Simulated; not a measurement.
# SiC3: a trial structure relaxed, part 4 of 4

Where does this trial cell of SiC3 go when cell and atoms are let free?

DFT PBE, scalar-relativistic, plane waves, PAW.

### Step 7. Variant: ecutwfc 36.7 Ry, scf.algorithm density_mixing

Input file input.yaml:

```yaml
crystal:
  lattice:
    - [1.3582789915, 0.7842027413, 4.5693260127]
    - [-1.3582789915, 0.7842027413, 4.5693260127]
    - [0.0, -1.5684054827, 4.5693260126]
  atoms:
    - { symbol: Si, position: [0.0, 0.0, 0.0] }
    - { symbol: C, position: [0.7584001877, 0.7584001877, 0.7584001877] }
    - { symbol: C, position: [0.2415998123, 0.2415998123, 0.2415998123] }
    - { symbol: C, position: [0.5, 0.5, 0.5] }
basis:
  ecutwfc: "36.7 Ry"
kpoints:
  mp_grid: { grid: [18, 18, 18] }
hamiltonian:
  xc: pbe
scf:
  occupations: { method: gaussian, width: 0.1 }
  algorithm: density_mixing
output:
  forces: true
  eigenvalues: true
  stress: true
```

On the command line:

```bash
dft run input.yaml --threads 1 --pin off --max-ram 2560MiB --backend cpu --events-out ev --progress --plain --runs-dir out
```

Output:

```text
Warning: RAYON_NUM_THREADS=1 ignored (pool sized by the plan → 1); use --threads N
basis.fft_grid_basis auto: the FFT boxes are laid along the combinations [[1, 0, -1], [0, 1, -1], [0, 0, 1]] of the cell's own vectors, 2.717, 2.717 and 4.831 Å long. The dense box has 20×20×36 points. Along the cell's own vectors, as sized, it would have 36×36×36, 3.24 times as many. Of the 12 symmetry operations that the crystal satisfies within crystal.symmetry.tolerance (time reversal apart; of a slab, those that keep its plane) the dense box along the cell's own vectors carries 12, and the one as laid loses 8 of those. basis.fft_grid_basis: typed keeps the cell's own vectors: state it where this run's energies or levels are differenced outside the engine with another run's, or held beside a run that keeps those vectors.
Engine: dft, x86_64-unknown-linux-gnu
Pseudopotentials: kind: paw
Pseudopotential: Si, paw, valence charge 4, recommended cutoff 420 eV (normal), Si.paw
Pseudopotential: C, paw, valence charge 4, recommended cutoff 420 eV (normal), C.paw
Functional definition: PBE
  parameter kappa = 0.804
  parameter beta = 0.06672455060314922
  exchange = pbe_x(kappa = kappa, mu = beta*pi^2/3)
  correlation = pbe_c(beta = beta)
Crystal: 4 atoms, lattice volume = 29.203 Å³
Basis set: ecut = 499.3289376138798 eV, 713 PW (Γ), FFT grids on a1−a3, a2−a3, a3, exchange–correlation on 40×40×72 points (8 copies of the dense FFT grid, shifted against one another)
Bands: 12, of which v1, the nominal top of the filled ones, is band 8 counted from 1 (7 counted from 0)
Symmetry: 12 space group operations
Space group: R-3m (ITA 166), of the structure as read, at distance tolerance 3.1e-5 Å
k-points: 580 of 5832
Non-local potential: Si, projectors of the file, l = 0: 2, l = 1: 2, l = 2: 2
Non-local potential: C, projectors of the file, l = 0: 2, l = 1: 2, l = 2: 1
PAW form: soft (Blöchl's): semilocal exchange-correlation on the pseudo side does not see the compensation charge
PAW one-centre angular grid: Si, 110 points (default); XC on 64 Gauss nodes
PAW one-centre angular grid: C, 110 points (default); XC on 64 Gauss nodes
Initial density: superposition of atomic densities (neutral atoms: chi_scale 0, normalization atom), corrected by the library's trained network
Initial wavefunctions: pseudopotential atomic-orbital guess
Functional: x = pbe(κ = 0.804, μ = 0.2195149727645171), c = pbe(β = 0.06672455060314922)
SCF iter   1: F=—  HF=-1380.550584 eV  |F-HF|=—  |Δ(HF+E_count)|=         —  Δρ=6.67e-3  dr2=1.77e-2  ethr=1.77e-3  ⟨swp⟩=5.2  Hψ=43257  notcnv=0
preconditioner: auto → none  [metal: Δε(μ)=0.004 eV  Ē_g=11.651 eV  σ=0.100 eV  W_gap=0.02  n_scr=2 (ndim 8)  ℏωp=27.5 eV  f_vac=0.000  D(μ)=1.47/eV (n_scr^D=16)  sad-step TF]
SCF iter   2: F=—  HF=-1380.549578 eV  |F-HF|=—  |Δ(HF+E_count)|=   1.01e-3  Δρ=4.54e-3  dr2=1.02e-2  ethr=1.10e-4  ⟨swp⟩=1.0  Hψ=11600  notcnv=0
SCF iter   3: F=—  HF=-1380.547941 eV  |F-HF|=—  |Δ(HF+E_count)|=   1.64e-3  Δρ=1.06e-3  dr2=8.60e-4  ethr=6.34e-5  ⟨swp⟩=2.3  Hψ=9273  notcnv=0
SCF iter   4: F=—  HF=-1380.547737 eV  |F-HF|=—  |Δ(HF+E_count)|=   2.04e-4  Δρ=3.05e-4  dr2=1.02e-5  ethr=5.38e-6  ⟨swp⟩=2.4  Hψ=10001  notcnv=0
SCF iter   5: F=—  HF=-1380.547744 eV  |F-HF|=—  |Δ(HF+E_count)|=   6.79e-6  Δρ=5.25e-5  dr2=1.16e-6  ethr=6.35e-8  ⟨swp⟩=2.4  Hψ=10975  notcnv=0
SCF iter   6: F=-1380.547744 eV  HF=-1380.547744 eV  |F-HF|=3.00e-8  |Δ(HF+E_count)|=   6.86e-8  Δρ=8.33e-6  dr2=4.05e-8  ethr=6.25e-10  ⟨swp⟩=3.4  Hψ=28908  notcnv=0
the search or the solves at the SCF's close seem to have found levels that the self-consistency loop had missed (the run counts 1). By its estimate they hold under 1e-12 electrons; where the run keeps them, the occupations were computed again with them
SCF 1 converged in 6 iterations: F = -1380.547744 eV  dr2 = 4.05e-8
SCF converged after 6 iterations
Free energy (F): -1380.547744 eV
Harris-Foulkes:  -1380.547744 eV  (|F-HF|=3.00e-8)
Internal energy: -1380.540366 eV  (E = F + TS)
E sigma→0 (E₀):  -1380.544055 eV
Entropy (-TS):   -0.007378 eV (-1.845 meV/atom)
Fermi energy:    13.362986 eV
--- Per-component energies (eV) ---
  E_band       = 91.682829
  E_kinetic    = 305.111851
  E_local      = -151.958459  (includes V_loc(G=0)·N_el)
  E_nonlocal   = 105.323164
  E_hartree    = 39.680519
  E_xc         = -200.371182
  E_vxc        = -227.126646  (∫ρ·V_xc dr)
  E_paw        = -807.696062  (= ΣΔE_a)
  E_vpaw       = -19.029473  (= ΣTr[D̂ρ^β])
  E_aug_tail   = 0.000015  (compensation charges beyond the density's cutoff)
  E_ewald      = -670.630212
  E_smearing   = -0.007378  (= −TS)
  E_closure    = 0.000000  (closes the sum)
  Σ components = -1380.547744   (vs F -1380.547744, Δ=0.00e0)
--- Forces (eV/Å), atoms counted from 1 ---
  atom   1  Si    -0.00000000     0.00000000    -0.00000000
  atom   2  C      0.00000000    -0.00000000     0.00282074
  atom   3  C      0.00000000     0.00000000    -0.00282074
  atom   4  C      0.00000000    -0.00000000    -0.00000000
  max |Σ_I F_I| component: 3.70e-17 eV/Å
--- Stress (GPa, compression-positive) ---
       -0.014247       0.000000       0.000000
        0.000000      -0.014247       0.000000
        0.000000       0.000000      -0.026791
  P = ⅓ Tr σ = -0.0184 GPa (-0.184 kbar)
--- Band table (eV; the first three rows and the last of 580) ---
  k-point 0: bands = ["-6.1032", "-0.3789", "0.4246", "12.2874", "12.2874", "12.4649", "13.5303", "13.5303", "17.0074", "17.0074", "17.9000", "19.6891"]
  k-point 1: bands = ["-6.0301", "-0.3665", "0.5511", "11.7899", "12.0665", "12.3718", "13.3396", "13.5231", "16.7989", "17.1501", "18.1880", "19.8250"]
  k-point 2: bands = ["-5.8111", "-0.2972", "0.8965", "10.5884", "11.5695", "11.9184", "13.0143", "13.3946", "16.3222", "17.5401", "18.7770", "19.8473"]
  k-point 579: bands = ["-4.9473", "-4.1033", "6.4475", "7.4130", "11.9611", "11.9611", "13.9693", "13.9693", "17.2233", "17.2233", "19.1174", "19.6532"]
```

Wall time 6.3 s (1 thread of AMD EPYC 9B45 (Zen 5), shared host); peak memory 0.56 GiB.

| run | ending | energy change | pressure (GPa) | gap (eV) | force (eV/Å) | cycles | time |
| --- | --- | --- | --- | --- | --- | --- | --- |
| step 6 | converged | 0 | 0.0 | 0.00 | 0.00 | - | 30 s |
| variant | converged | -1.7 meV/atom | 0.0 | 0.00 | 0.00 | 6 | 6.3 s |

Changing the cutoff and solver moves the energy by -1.7 meV/atom. More plane waves (499.329 against 420 eV) lower the energy, so the reference carries about that much basis error.

### Step 8. Summary of results

This closing draws on all 4 parts. Changes of volume or cell count from the first structure of part 1.

| quantity | value |
| --- | --- |
| symmetry at the end (tolerance 0.05 Å) | space group R-3m (No. 166) |
| conventional cell | a = 2.717 Å, b = 2.717 Å, c = 13.708 Å, α = 90.00°, β = 90.00°, γ = 120.00° |
| volume | 7.30 Å³/atom |
| energy over the elements | +2.03 eV/atom |
| gap on the mesh | none (metal) |

**Reading.** The space group R-3m (No. 166) is kept, and the volume per atom shrinks by 45.6 % from the first guess. With a positive formation energy it can't be a ground state. No finished test with a distortion of lower symmetry is shown, so the end may be a saddle point. Other magnetic orders were not searched.
